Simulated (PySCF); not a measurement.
# Ag⁺: excitation energies in aug-cc-pVTZ-PP with ECP28, part 3 of 3

Aim: the excitation energy of silver from differences of total energies, at each level of theory, and how far each lands from the tabulated value where there is one.

PySCF 2.14.0; aug-cc-pVTZ-PP with ECP28, a scalar-relativistic core potential. The scripts are equivalent inputs of a driver's runs.

## (6) Ag⁺ [Kr] 4d9 5p1, method by method

Level: UHF.

The input, input.py:

```python
from pyscf import gto, scf, dft, mp, cc
import basis_set_exchange as bse
txt = bse.get_basis("aug-cc-pVTZ-PP", elements=["Ag"], fmt="nwchem", header=False)
cut = txt.index("\nECP")
mol = gto.M(atom="Ag 0 0 0", charge=1, spin=2, symmetry="D2h",
            basis=gto.basis.parse(txt[:cut]),
            ecp={"Ag": gto.basis.parse_ecp(txt[cut:])})
mf = scf.UHF(mol)
mf.irrep_nelec = {'Ag': (3, 2), 'B1g': (1, 1), 'B2g': (1, 1), 'B3g': (1, 1), 'B1u': (2, 1), 'B2u': (1, 1), 'B3u': (1, 1)}
mf.kernel()
```

Output:

```text
damping factor = 0
level_shift factor = 0
DIIS = <class 'pyscf.scf.diis.CDIIS'>
diis_start_cycle = 1
diis_space = 10
diis_damp = 0
SCF conv_tol = 1e-09
SCF conv_tol_grad = None
number electrons alpha = 10  beta = 8
cycle= 1 E= -145.485490570531  delta_E= -0.00619  |g|= 0.0316  |ddm|= 0.0512
cycle= 2 E= -145.485787104753  delta_E= -0.000297  |g|= 0.00755  |ddm|= 0.0152
cycle= 3 E= -145.485829240263  delta_E= -4.21e-05  |g|= 0.00196  |ddm|= 0.00992
cycle= 4 E= -145.485835729621  delta_E= -6.49e-06  |g|= 0.00093  |ddm|= 0.00526
cycle= 5 E= -145.485837105614  delta_E= -1.38e-06  |g|= 0.000224  |ddm|= 0.00294
cycle= 6 E= -145.485837156446  delta_E= -5.08e-08  |g|= 3.12e-05  |ddm|= 0.000633
cycle= 7 E= -145.485837157409  delta_E= -9.63e-10  |g|= 5.96e-06  |ddm|= 8.91e-05
converged SCF energy = -145.485837157409  <S^2> = 2.0021637  2S+1 = 3.0014421
```

CPU time 1.3 s on a shared host, the integrals not counted.

The occupied shells:

```
shell  electrons  mean orbital energy (eV)  spread (eV)  rms radius (bohr)
 4s α          1                   -134.31            0              0.980
 4s β          1                   -132.06            0              0.980
 4p α          3                   -92.071        1.788               1.07
 4p β          3                   -89.343        1.745               1.07
 4d α          5                   -28.576        1.922               1.43
 4d β          4                   -27.389        0.923               1.43
 5p α          1                   -10.608            0               3.82
```

⟨S²⟩ = 2.002, ⟨L²⟩ = 8.04.

⟨L²⟩ = 8.04 against 12 for a pure F term, so this real determinant mixes terms. Energies and moments cover only the electrons outside the core potential.

Level: LDA.

input.py differs from the last one in:

```diff
@@ -7,3 +7,3 @@
             ecp={"Ag": gto.basis.parse_ecp(txt[cut:])})
-mf = scf.UHF(mol)
+mf = dft.UKS(mol, xc="LDA,VWN")
 mf.irrep_nelec = {'Ag': (3, 2), 'B1g': (1, 1), 'B2g': (1, 1), 'B3g': (1, 1), 'B1u': (2, 1), 'B2u': (1, 1), 'B3u': (1, 1)}
```

Output:

```text
damping factor = 0
level_shift factor = 0
DIIS = <class 'pyscf.scf.diis.CDIIS'>
diis_start_cycle = 1
diis_space = 10
diis_damp = 0
SCF conv_tol = 1e-09
SCF conv_tol_grad = None
number electrons alpha = 10  beta = 8
XC functionals = LDA,VWN
    P. A. M. Dirac.,  Math. Proc. Cambridge Philos. Soc. 26, 376 (1930)
    F. Bloch.,  Z. Phys. 57, 545 (1929)
    S. H. Vosko, L. Wilk, and M. Nusair.,  Can. J. Phys. 58, 1200 (1980)
cycle= 1 E= -145.966371274951  delta_E= -0.00928  |g|= 0.158  |ddm|= 0.591
cycle= 2 E= -145.963606239077  delta_E= 0.00277  |g|= 0.196  |ddm|= 0.245
cycle= 3 E= -145.972209579467  delta_E= -0.0086  |g|= 0.00377  |ddm|= 0.122
cycle= 4 E= -145.97221252302  delta_E= -2.94e-06  |g|= 0.000204  |ddm|= 0.00187
cycle= 5 E= -145.972212536698  delta_E= -1.37e-08  |g|= 6.41e-05  |ddm|= 0.000363
cycle= 6 E= -145.972212537891  delta_E= -1.19e-09  |g|= 3.67e-06  |ddm|= 0.000102
cycle= 7 E= -145.972212537895  delta_E= -3.81e-12  |g|= 2.1e-07  |ddm|= 4.48e-06
converged SCF energy = -145.972212537895  <S^2> = 2.0002411  2S+1 = 3.0001607
```

CPU time 0.99 s on a shared host, the integrals not counted.

Level: PBE.

input.py differs from the last one in:

```diff
@@ -7,3 +7,3 @@
             ecp={"Ag": gto.basis.parse_ecp(txt[cut:])})
-mf = dft.UKS(mol, xc="LDA,VWN")
+mf = dft.UKS(mol, xc="PBE")
 mf.irrep_nelec = {'Ag': (3, 2), 'B1g': (1, 1), 'B2g': (1, 1), 'B3g': (1, 1), 'B1u': (2, 1), 'B2u': (1, 1), 'B3u': (1, 1)}
```

Output:

```text
damping factor = 0
level_shift factor = 0
DIIS = <class 'pyscf.scf.diis.CDIIS'>
diis_start_cycle = 1
diis_space = 10
diis_damp = 0
SCF conv_tol = 1e-09
SCF conv_tol_grad = None
number electrons alpha = 10  beta = 8
XC functionals = PBE
    J. P. Perdew, K. Burke, and M. Ernzerhof.,  Phys. Rev. Lett. 77, 3865 (1996)
    J. P. Perdew, K. Burke, and M. Ernzerhof.,  Phys. Rev. Lett. 78, 1396 (1997)
    J. P. Perdew, K. Burke, and M. Ernzerhof.,  Phys. Rev. Lett. 77, 3865 (1996)
    J. P. Perdew, K. Burke, and M. Ernzerhof.,  Phys. Rev. Lett. 78, 1396 (1997)
cycle= 1 E= -146.268137270079  delta_E= -0.00982  |g|= 0.08  |ddm|= 0.436
cycle= 2 E= -146.267598845972  delta_E= 0.000538  |g|= 0.0961  |ddm|= 0.221
cycle= 3 E= -146.269721002329  delta_E= -0.00212  |g|= 0.00324  |ddm|= 0.0565
cycle= 4 E= -146.269722920401  delta_E= -1.92e-06  |g|= 0.000215  |ddm|= 0.00607
cycle= 5 E= -146.269722935412  delta_E= -1.5e-08  |g|= 8.5e-05  |ddm|= 0.00171
cycle= 6 E= -146.26972293758  delta_E= -2.17e-09  |g|= 2.86e-06  |ddm|= 0.000178
cycle= 7 E= -146.269722937583  delta_E= -2.79e-12  |g|= 1.45e-07  |ddm|= 3.97e-06
converged SCF energy = -146.269722937583  <S^2> = 2.0004907  2S+1 = 3.0003271
```

CPU time 1.4 s on a shared host, the integrals not counted.

Level: PBE0.

input.py differs from the last one in:

```diff
@@ -7,3 +7,3 @@
             ecp={"Ag": gto.basis.parse_ecp(txt[cut:])})
-mf = dft.UKS(mol, xc="PBE")
+mf = dft.UKS(mol, xc="PBE0")
 mf.irrep_nelec = {'Ag': (3, 2), 'B1g': (1, 1), 'B2g': (1, 1), 'B3g': (1, 1), 'B1u': (2, 1), 'B2u': (1, 1), 'B3u': (1, 1)}
```

Output:

```text
damping factor = 0
level_shift factor = 0
DIIS = <class 'pyscf.scf.diis.CDIIS'>
diis_start_cycle = 1
diis_space = 10
diis_damp = 0
SCF conv_tol = 1e-09
SCF conv_tol_grad = None
number electrons alpha = 10  beta = 8
XC functionals = PBE0
    C. Adamo and V. Barone.,  J. Chem. Phys. 110, 6158 (1999)
    M. Ernzerhof and G. E. Scuseria.,  J. Chem. Phys. 110, 5029 (1999)
cycle= 1 E= -146.260807055808  delta_E= -0.00692  |g|= 0.0434  |ddm|= 0.305
cycle= 2 E= -146.260993911902  delta_E= -0.000187  |g|= 0.0366  |ddm|= 0.15
cycle= 3 E= -146.261292000352  delta_E= -0.000298  |g|= 0.00359  |ddm|= 0.018
cycle= 4 E= -146.261296092748  delta_E= -4.09e-06  |g|= 0.000458  |ddm|= 0.0143
cycle= 5 E= -146.261296264703  delta_E= -1.72e-07  |g|= 5.23e-05  |ddm|= 0.00416
cycle= 6 E= -146.261296267102  delta_E= -2.4e-09  |g|= 8.87e-06  |ddm|= 0.000274
cycle= 7 E= -146.261296267143  delta_E= -4.09e-11  |g|= 1.03e-06  |ddm|= 1.31e-05
converged SCF energy = -146.261296267143  <S^2> = 2.0007303  2S+1 = 3.0004868
```

It used 1.9 s of CPU time after the integrals (shared host).

Level: r2SCAN.

input.py differs from the last one in:

```diff
@@ -7,3 +7,3 @@
             ecp={"Ag": gto.basis.parse_ecp(txt[cut:])})
-mf = dft.UKS(mol, xc="PBE0")
+mf = dft.UKS(mol, xc="R2SCAN")
 mf.irrep_nelec = {'Ag': (3, 2), 'B1g': (1, 1), 'B2g': (1, 1), 'B3g': (1, 1), 'B1u': (2, 1), 'B2u': (1, 1), 'B3u': (1, 1)}
```

Output:

```text
damping factor = 0
level_shift factor = 0
DIIS = <class 'pyscf.scf.diis.CDIIS'>
diis_start_cycle = 1
diis_space = 10
diis_damp = 0
SCF conv_tol = 1e-09
SCF conv_tol_grad = None
number electrons alpha = 10  beta = 8
XC functionals = R2SCAN
    J. W. Furness, A. D. Kaplan, J. Ning, J. P. Perdew, and J. Sun.,  J. Phys. Chem. Lett. 11, 8208-8215 (2020)
    J. W. Furness, A. D. Kaplan, J. Ning, J. P. Perdew, and J. Sun.,  J. Phys. Chem. Lett. 11, 9248-9248 (2020)
    J. W. Furness, A. D. Kaplan, J. Ning, J. P. Perdew, and J. Sun.,  J. Phys. Chem. Lett. 11, 8208-8215 (2020)
    J. W. Furness, A. D. Kaplan, J. Ning, J. P. Perdew, and J. Sun.,  J. Phys. Chem. Lett. 11, 9248-9248 (2020)
cycle= 1 E= -146.309171015476  delta_E= -0.00854  |g|= 0.0371  |ddm|= 0.269
cycle= 2 E= -146.3092982647  delta_E= -0.000127  |g|= 0.0334  |ddm|= 0.156
cycle= 3 E= -146.309555232733  delta_E= -0.000257  |g|= 0.00458  |ddm|= 0.0177
cycle= 4 E= -146.309560516598  delta_E= -5.28e-06  |g|= 0.000481  |ddm|= 0.0139
cycle= 5 E= -146.309560660483  delta_E= -1.44e-07  |g|= 7.03e-05  |ddm|= 0.00438
cycle= 6 E= -146.309560662199  delta_E= -1.72e-09  |g|= 1.17e-05  |ddm|= 0.000312
cycle= 7 E= -146.309560662246  delta_E= -4.65e-11  |g|= 6.38e-07  |ddm|= 2.26e-05
converged SCF energy = -146.309560662246  <S^2> = 2.0010973  2S+1 = 3.0007315
```

CPU time 3.8 s on a shared host, the integrals not counted.

Level: PW91.

input.py differs from the last one in:

```diff
@@ -7,3 +7,3 @@
             ecp={"Ag": gto.basis.parse_ecp(txt[cut:])})
-mf = dft.UKS(mol, xc="R2SCAN")
+mf = dft.UKS(mol, xc="PW91,PW91")
 mf.irrep_nelec = {'Ag': (3, 2), 'B1g': (1, 1), 'B2g': (1, 1), 'B3g': (1, 1), 'B1u': (2, 1), 'B2u': (1, 1), 'B3u': (1, 1)}
```

Output:

```text
damping factor = 0
level_shift factor = 0
DIIS = <class 'pyscf.scf.diis.CDIIS'>
diis_start_cycle = 1
diis_space = 10
diis_damp = 0
SCF conv_tol = 1e-09
SCF conv_tol_grad = None
number electrons alpha = 10  beta = 8
XC functionals = PW91,PW91
    J. P. Perdew. In P. Ziesche and H. Eschrig, editors, Proceedings of the 75. WE-Heraeus-Seminar and 21st Annual International Symposium on Electronic Structure of Solids, 11. Berlin, 1991. Akademie Verlag.
    J. P. Perdew, J. A. Chevary, S. H. Vosko, K. A. Jackson, M. R. Pederson, D. J. Singh, and C. Fiolhais.,  Phys. Rev. B 46, 6671 (1992)
    J. P. Perdew, J. A. Chevary, S. H. Vosko, K. A. Jackson, M. R. Pederson, D. J. Singh, and C. Fiolhais.,  Phys. Rev. B 48, 4978 (1993)
    J. P. Perdew. In P. Ziesche and H. Eschrig, editors, Proceedings of the 75. WE-Heraeus-Seminar and 21st Annual International Symposium on Electronic Structure of Solids, 11. Berlin, 1991. Akademie Verlag.
    J. P. Perdew, J. A. Chevary, S. H. Vosko, K. A. Jackson, M. R. Pederson, D. J. Singh, and C. Fiolhais.,  Phys. Rev. B 46, 6671 (1992)
    J. P. Perdew, J. A. Chevary, S. H. Vosko, K. A. Jackson, M. R. Pederson, D. J. Singh, and C. Fiolhais.,  Phys. Rev. B 48, 4978 (1993)
cycle= 1 E= -146.332794962602  delta_E= -0.0105  |g|= 0.0757  |ddm|= 0.489
cycle= 2 E= -146.332323430123  delta_E= 0.000472  |g|= 0.0911  |ddm|= 0.226
cycle= 3 E= -146.334236998496  delta_E= -0.00191  |g|= 0.00327  |ddm|= 0.0514
cycle= 4 E= -146.334238967133  delta_E= -1.97e-06  |g|= 0.000225  |ddm|= 0.00601
cycle= 5 E= -146.334238983809  delta_E= -1.67e-08  |g|= 8.69e-05  |ddm|= 0.00169
cycle= 6 E= -146.334238986084  delta_E= -2.27e-09  |g|= 3.11e-06  |ddm|= 0.000161
cycle= 7 E= -146.334238986087  delta_E= -3.69e-12  |g|= 1.6e-07  |ddm|= 3.64e-06
converged SCF energy = -146.334238986087  <S^2> = 2.0005097  2S+1 = 3.0003398
```

CPU time 1.5 s on a shared host, the integrals not counted.

Level: r2SCANh.

input.py differs from the last one in:

```diff
@@ -7,3 +7,3 @@
             ecp={"Ag": gto.basis.parse_ecp(txt[cut:])})
-mf = dft.UKS(mol, xc="PW91,PW91")
+mf = dft.UKS(mol, xc="HYB_MGGA_XC_R2SCANH")
 mf.irrep_nelec = {'Ag': (3, 2), 'B1g': (1, 1), 'B2g': (1, 1), 'B3g': (1, 1), 'B1u': (2, 1), 'B2u': (1, 1), 'B3u': (1, 1)}
```

Output:

```text
damping factor = 0
level_shift factor = 0
DIIS = <class 'pyscf.scf.diis.CDIIS'>
diis_start_cycle = 1
diis_space = 10
diis_damp = 0
SCF conv_tol = 1e-09
SCF conv_tol_grad = None
number electrons alpha = 10  beta = 8
XC functionals = HYB_MGGA_XC_R2SCANH
    M. Bursch, H. Neugebauer, S. Ehlert, and S. Grimme.,  J. Chem. Phys. 156, 134105 (2022)
cycle= 1 E= -146.296172463432  delta_E= -0.00773  |g|= 0.0322  |ddm|= 0.246
cycle= 2 E= -146.2963584331  delta_E= -0.000186  |g|= 0.0241  |ddm|= 0.139
cycle= 3 E= -146.29649142663  delta_E= -0.000133  |g|= 0.00488  |ddm|= 0.0128
cycle= 4 E= -146.296498092721  delta_E= -6.67e-06  |g|= 0.000522  |ddm|= 0.0159
cycle= 5 E= -146.296498316685  delta_E= -2.24e-07  |g|= 6.99e-05  |ddm|= 0.00491
cycle= 6 E= -146.296498319674  delta_E= -2.99e-09  |g|= 9.96e-06  |ddm|= 0.000499
cycle= 7 E= -146.296498319709  delta_E= -3.45e-11  |g|= 1.17e-06  |ddm|= 2.53e-05
converged SCF energy = -146.296498319709  <S^2> = 2.0011273  2S+1 = 3.0007514
```

It used 4.2 s of CPU time after the integrals (shared host).

Level: BLYP.

input.py differs from the last one in:

```diff
@@ -7,3 +7,3 @@
             ecp={"Ag": gto.basis.parse_ecp(txt[cut:])})
-mf = dft.UKS(mol, xc="HYB_MGGA_XC_R2SCANH")
+mf = dft.UKS(mol, xc="BLYP")
 mf.irrep_nelec = {'Ag': (3, 2), 'B1g': (1, 1), 'B2g': (1, 1), 'B3g': (1, 1), 'B1u': (2, 1), 'B2u': (1, 1), 'B3u': (1, 1)}
```

Output:

```text
damping factor = 0
level_shift factor = 0
DIIS = <class 'pyscf.scf.diis.CDIIS'>
diis_start_cycle = 1
diis_space = 10
diis_damp = 0
SCF conv_tol = 1e-09
SCF conv_tol_grad = None
number electrons alpha = 10  beta = 8
XC functionals = BLYP
    A. D. Becke.,  Phys. Rev. A 38, 3098 (1988)
    C. Lee, W. Yang, and R. G. Parr.,  Phys. Rev. B 37, 785 (1988)
    B. Miehlich, A. Savin, H. Stoll, and H. Preuss.,  Chem. Phys. Lett. 157, 200 (1989)
cycle= 1 E= -146.231127456979  delta_E= -0.0118  |g|= 0.0841  |ddm|= 0.505
cycle= 2 E= -146.230358018747  delta_E= 0.000769  |g|= 0.106  |ddm|= 0.187
cycle= 3 E= -146.232979088389  delta_E= -0.00262  |g|= 0.00339  |ddm|= 0.0643
cycle= 4 E= -146.232981559985  delta_E= -2.47e-06  |g|= 0.000282  |ddm|= 0.00209
cycle= 5 E= -146.23298158335  delta_E= -2.34e-08  |g|= 7.37e-05  |ddm|= 0.000303
cycle= 6 E= -146.232981584987  delta_E= -1.64e-09  |g|= 2.44e-06  |ddm|= 0.00016
cycle= 7 E= -146.232981584989  delta_E= -2.05e-12  |g|= 1.57e-07  |ddm|= 2.43e-06
converged SCF energy = -146.232981584989  <S^2> = 2.0004174  2S+1 = 3.0002783
```

CPU time 1.6 s on a shared host, the integrals not counted.

Level: LC-wPBE.

input.py differs from the last one in:

```diff
@@ -7,3 +7,3 @@
             ecp={"Ag": gto.basis.parse_ecp(txt[cut:])})
-mf = dft.UKS(mol, xc="BLYP")
+mf = dft.UKS(mol, xc="LC_WPBE")
 mf.irrep_nelec = {'Ag': (3, 2), 'B1g': (1, 1), 'B2g': (1, 1), 'B3g': (1, 1), 'B1u': (2, 1), 'B2u': (1, 1), 'B3u': (1, 1)}
```

Output:

```text
damping factor = 0
level_shift factor = 0
DIIS = <class 'pyscf.scf.diis.CDIIS'>
diis_start_cycle = 1
diis_space = 10
diis_damp = 0
SCF conv_tol = 1e-09
SCF conv_tol_grad = None
number electrons alpha = 10  beta = 8
XC functionals = LC_WPBE
    O. A. Vydrov and G. E. Scuseria.,  J. Chem. Phys. 125, 234109 (2006)
cycle= 1 E= -146.285963269782  delta_E= -0.00737  |g|= 0.0376  |ddm|= 0.268
cycle= 2 E= -146.28659374174  delta_E= -0.00063  |g|= 0.0208  |ddm|= 0.179
cycle= 3 E= -146.286753821481  delta_E= -0.00016  |g|= 0.00644  |ddm|= 0.0392
cycle= 4 E= -146.286808601777  delta_E= -5.48e-05  |g|= 0.00163  |ddm|= 0.0471
cycle= 5 E= -146.286815480917  delta_E= -6.88e-06  |g|= 0.000374  |ddm|= 0.0148
cycle= 6 E= -146.286815857751  delta_E= -3.77e-07  |g|= 9.21e-05  |ddm|= 0.00184
cycle= 7 E= -146.286815881883  delta_E= -2.41e-08  |g|= 9.16e-06  |ddm|= 0.000647
cycle= 8 E= -146.28681588212  delta_E= -2.37e-10  |g|= 8.33e-07  |ddm|= 0.000166
converged SCF energy = -146.28681588212  <S^2> = 2.0006841  2S+1 = 3.000456
```

CPU time 3.1 s on a shared host, the integrals not counted.

## (7) Ag⁺ [Kr] 4d9 5p1, continued

Level: MP2 (valence).

input.py: that of step 6 with these lines changed.

```diff
@@ -7,4 +7,5 @@
             ecp={"Ag": gto.basis.parse_ecp(txt[cut:])})
-mf = dft.UKS(mol, xc="LC_WPBE")
+mf = scf.UHF(mol)
 mf.irrep_nelec = {'Ag': (3, 2), 'B1g': (1, 1), 'B2g': (1, 1), 'B3g': (1, 1), 'B1u': (2, 1), 'B2u': (1, 1), 'B3u': (1, 1)}
 mf.kernel()
+mp.UMP2(mf, frozen=4).kernel()
```

The driver printed no log here.

It used 0.43 s of CPU time after the integrals (shared host).

With 10 electrons correlated, the MP2 correlation energy is -0.31733 hartree (-0.11740 same spin, -0.19994 opposite spin); the SCS form gives -0.27906. Largest pairs of shells: 4d-4d -0.2921, 4d-5p -0.0252, 5p-5p 0.0000.

## (8) How the shells move

Highest occupied Hartree-Fock shell of each state: Ag⁺ [Kr] 4d9 5s1 5s α at -15.501 eV; Ag⁺ [Kr] 4d9 5s1, s spin flipped 5s β at -15.209 eV; Ag⁺ [Kr] 4d9 5p1 5p α at -10.608 eV.

## (9) Differences of total energies

Excitation energy: Ag⁺ [Kr] 4d10 (1S) → Ag⁺ [Kr] 4d9 5s1 (3D).

```
           method  value (eV)  error (eV)
              UHF       4.323      -0.712
              LDA       4.627      -0.408
              PBE       4.548      -0.487
             PBE0       4.673      -0.362
           r2SCAN       4.505      -0.530
             PW91       4.535      -0.500
          r2SCANh       4.547      -0.488
             BLYP       4.419      -0.616
          LC-wPBE       4.833      -0.202
    MP2 (valence)       5.284      +0.249
SCS-MP2 (valence)       5.293      +0.258
```

Reference: 5.035 eV (measured; NIST levels, between the centres of gravity of the two terms). Errors of the correlated levels include the incompleteness of this basis.

Excitation energy: Ag⁺ [Kr] 4d10 (1S) → Ag⁺ [Kr] 4d9 5s1, s spin flipped.

```
           method  value (eV)
              UHF       4.598
              LDA       4.887
              PBE       4.832
             PBE0       4.951
           r2SCAN       4.788
             PW91       4.826
          r2SCANh       4.824
             BLYP       4.645
          LC-wPBE       5.096
    MP2 (valence)       5.540
SCS-MP2 (valence)       5.452
```

The upper determinant mixes two multiplicities, so it lies between the two terms.

Excitation energy: Ag⁺ [Kr] 4d10 (1S) → Ag⁺ [Kr] 4d9 5p1 (high-spin determinant).

```
           method  value (eV)
              UHF       9.139
              LDA      10.144
              PBE       9.867
             PBE0       9.908
           r2SCAN       9.781
             PW91       9.882
          r2SCANh       9.805
             BLYP       9.796
          LC-wPBE      10.055
    MP2 (valence)      10.595
SCS-MP2 (valence)      10.535
```


The differences also use runs on Ag⁺ [Kr] 4d10 (1S), which are not shown here.

## (10) Outcome

This closing draws on all 3 parts.

| quantity | value |
| --- | --- |
| excitation energy, Ag⁺ → [Kr] 4d9 5s1 | UHF 4.323, MP2 (valence) 5.284 eV; reference 5.035 |
| excitation energy, Ag⁺ → [Kr] 4d9 5s1, s spin flipped | UHF 4.598, MP2 (valence) 5.540 eV |
| excitation energy, Ag⁺ → [Kr] 4d9 5p1 | UHF 9.139, MP2 (valence) 10.595 eV |

Each level's miss (mean over 1 difference):

```
           method  mean absolute miss against the measured value (with the measured fine structure taken into account where it is known) (eV)
              UHF                                                                                                                       0.712
              LDA                                                                                                                       0.408
              PBE                                                                                                                       0.487
             PBE0                                                                                                                       0.362
           r2SCAN                                                                                                                       0.530
             PW91                                                                                                                       0.500
          r2SCANh                                                                                                                       0.488
             BLYP                                                                                                                       0.616
          LC-wPBE                                                                                                                       0.202
    MP2 (valence)                                                                                                                       0.249
SCS-MP2 (valence)                                                                                                                       0.258
```

In words: LC-wPBE lands nearest to the measured value (off by 0.20 eV); UHF misses by most (0.71 eV). PBE is off by -0.49 eV. The basis is finite, and no extrapolation was made.
